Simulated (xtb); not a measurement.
# C3H9NSi (SMILES C/C=C(\N)[SiH3]): a chain of runs, part 2 of 2

xtb 6.7.1 later snapshot. Earlier steps stand in the parts before.

## 3. Vibrational wavenumbers at GFN-FF (run 2)

The input, input.inp:

```
$chrg 0
$spin 0
$end
```

The input, start.xyz:

```xyz
14
start
C     -1.934127     0.653272    -0.505832
C     -0.914599    -0.067238     0.285432
C      0.380058    -0.093717    -0.043546
N      0.911888     0.540806    -1.150712
Si     1.524877    -1.061139     1.062439
H     -1.768142     1.731690    -0.467414
H     -1.899234     0.348061    -1.553409
H     -2.946228     0.461805    -0.141489
H     -1.220893    -0.588920     1.178561
H      1.907625     0.713775    -1.184357
H      0.422013     1.324048    -1.561662
H      1.495620    -0.526283     2.428243
H      2.905738    -0.994439     0.570779
H      1.122403    -2.471021     1.111866
```

Launch:

```
$ xtb start.xyz --gfnff --hess -I input.inp | tee xtb.out
```

Standard output, shortened:

```text
* xtb version 6.7.1
[...]
         ::                     SUMMARY                     ::
         :::::::::::::::::::::::::::::::::::::::::::::::::::::
         :: total energy              -2.029797292386 Eh    ::
         :: gradient norm              0.000118447880 Eh/a0 ::
         ::.................................................::
         :: bond energy               -2.127854377588 Eh    ::
         :: angle energy               0.019642028733 Eh    ::
         :: torsion energy             0.001707426322 Eh    ::
         :: repulsion energy           0.105547801518 Eh    ::
         :: electrostat energy        -0.021159491854 Eh    ::
         :: dispersion energy         -0.006839591649 Eh    ::
         :: HB energy                 -0.000000007357 Eh    ::
         :: XB energy                  0.000000000000 Eh    ::
         :: bonded atm energy         -0.000841080511 Eh    ::
         :: external energy            0.000000000000 Eh    ::
         :: add. restraining           0.000000000000 Eh    ::
         :: total charge               0.000000000000 e     ::
[...]
molecular dipole:
                 x           y           z       tot (Debye)
 q only:       -0.024       0.118       0.158       0.505
           -------------------------------------------------
          |               Frequency Printout                |
[...]
 projected vibrational frequencies (cm⁻¹)
eigval :       -0.00    -0.00     0.00     0.00     0.00     0.00
eigval :       19.18    98.18   128.82   178.63   226.05   271.81
eigval :      330.53   360.67   373.48   394.60   525.87   539.93
eigval :      546.94   688.16   694.78   712.16   886.07   987.95
eigval :      992.93  1025.42  1145.36  1327.64  1343.67  1352.40
eigval :     1440.45  1565.72  1635.54  2150.90  2151.03  2160.56
eigval :     2970.10  3028.18  3029.42  3166.44  3352.12  3445.63
 reduced masses (amu)
[...]
          | TOTAL ENERGY               -2.029797292386 Eh   |
          | TOTAL ENTHALPY             -1.913579359627 Eh   |
          | TOTAL FREE ENERGY          -1.956213336672 Eh   |
          | GRADIENT NORM               0.000118447880 Eh/α |
[...]
[WARNING] Runtime exception occurred
-1- gfnff_setup: Could not read topology file.
########################################################################
[...]
```

Standard error:

```text
normal termination of xtb
```

Run time: 0.026 s. Hardware: 1 thread of Arm Neoverse V1, shared host.

## 4. The harmonic vibrations at GFN-FF (Si5 given mass 29.97377 u) (run 3)

The input, .CHRG:

```
0
```

The input, .UHF:

```
0
```

The input, xtb.inp:

```
$hess
   isotope: 5,29.97377
$end
```

The input, mol.xyz:

```xyz
14

C     -1.93412700     0.65327200    -0.50583200
C     -0.91459900    -0.06723800     0.28543200
C      0.38005800    -0.09371700    -0.04354600
N      0.91188800     0.54080600    -1.15071200
Si     1.52487700    -1.06113900     1.06243900
H     -1.76814200     1.73169000    -0.46741400
H     -1.89923400     0.34806100    -1.55340900
H     -2.94622800     0.46180500    -0.14148900
H     -1.22089300    -0.58892000     1.17856100
H      1.90762500     0.71377500    -1.18435700
H      0.42201300     1.32404800    -1.56166200
H      1.49562000    -0.52628300     2.42824300
H      2.90573800    -0.99443900     0.57077900
H      1.12240300    -2.47102100     1.11186600
```

Launch:

```
$ xtb mol.xyz --gfnff --input xtb.inp --hess > mol.out
```

Standard output, shortened:

```text
* xtb version 6.7.1
[...]
         ::                     SUMMARY                     ::
         :::::::::::::::::::::::::::::::::::::::::::::::::::::
         :: total energy              -2.029797292386 Eh    ::
         :: gradient norm              0.000118447880 Eh/a0 ::
         ::.................................................::
         :: bond energy               -2.127854377588 Eh    ::
         :: angle energy               0.019642028733 Eh    ::
         :: torsion energy             0.001707426322 Eh    ::
         :: repulsion energy           0.105547801518 Eh    ::
         :: electrostat energy        -0.021159491854 Eh    ::
         :: dispersion energy         -0.006839591649 Eh    ::
         :: HB energy                 -0.000000007357 Eh    ::
         :: XB energy                  0.000000000000 Eh    ::
         :: bonded atm energy         -0.000841080511 Eh    ::
         :: external energy            0.000000000000 Eh    ::
         :: add. restraining           0.000000000000 Eh    ::
         :: total charge               0.000000000000 e     ::
[...]
molecular dipole:
                 x           y           z       tot (Debye)
 q only:       -0.024       0.118       0.158       0.505
           -------------------------------------------------
          |               Frequency Printout                |
[...]
 projected vibrational frequencies (cm⁻¹)
eigval :       -0.00    -0.00    -0.00    -0.00     0.00     0.00
eigval :       19.18    98.13   128.63   177.63   226.03   271.45
eigval :      329.87   358.35   370.55   393.95   525.87   539.50
eigval :      545.77   688.06   694.76   708.22   885.65   987.94
eigval :      992.93  1025.42  1144.72  1327.61  1343.67  1352.38
eigval :     1440.45  1565.71  1635.52  2147.33  2147.46  2159.51
eigval :     2970.10  3028.18  3029.42  3166.44  3352.12  3445.63
 reduced masses (amu)
[...]
          | TOTAL ENERGY               -2.029797292386 Eh   |
          | TOTAL ENTHALPY             -1.913621471427 Eh   |
          | TOTAL FREE ENERGY          -1.956334018165 Eh   |
          | GRADIENT NORM               0.000118447880 Eh/α |
[...]
[WARNING] Runtime exception occurred
-1- gfnff_setup: Could not read topology file.
########################################################################
[...]
```

Standard error:

```text
normal termination of xtb
```

It took 0.026 s on 1 thread of Arm Neoverse V1, shared host.

## 5. Outcome

What follows sums up all 2 parts.

| quantity | value |
| --- | --- |
| run 1, GFN-FF: steric energy (arbitrary zero) | -2.02980 Eh |
| run 1, GFN-FF: dipole moment (from atomic charges) | 0.51 D |
| run 1, GFN-FF: dispersion energy | -17.96 kJ/mol |
| run 2, GFN-FF: lowest harmonic wavenumber | 19 cm⁻¹ |
| run 2, GFN-FF: highest harmonic wavenumber | 3446 cm⁻¹ |
| run 2, GFN-FF: zero-point energy | 278.8 kJ/mol |
| run 3, GFN-FF: zero-point energy | 278.6 kJ/mol |

In words: The optimisation (run 1, GFN-FF) took 39 steps and changed the energy by -0.548 eV. All 36 modes (run 2, GFN-FF) are real, though the softest (19 cm⁻¹) is within numerical noise. All 36 modes (run 3, GFN-FF) are real, though the softest (19 cm⁻¹) is within numerical noise.
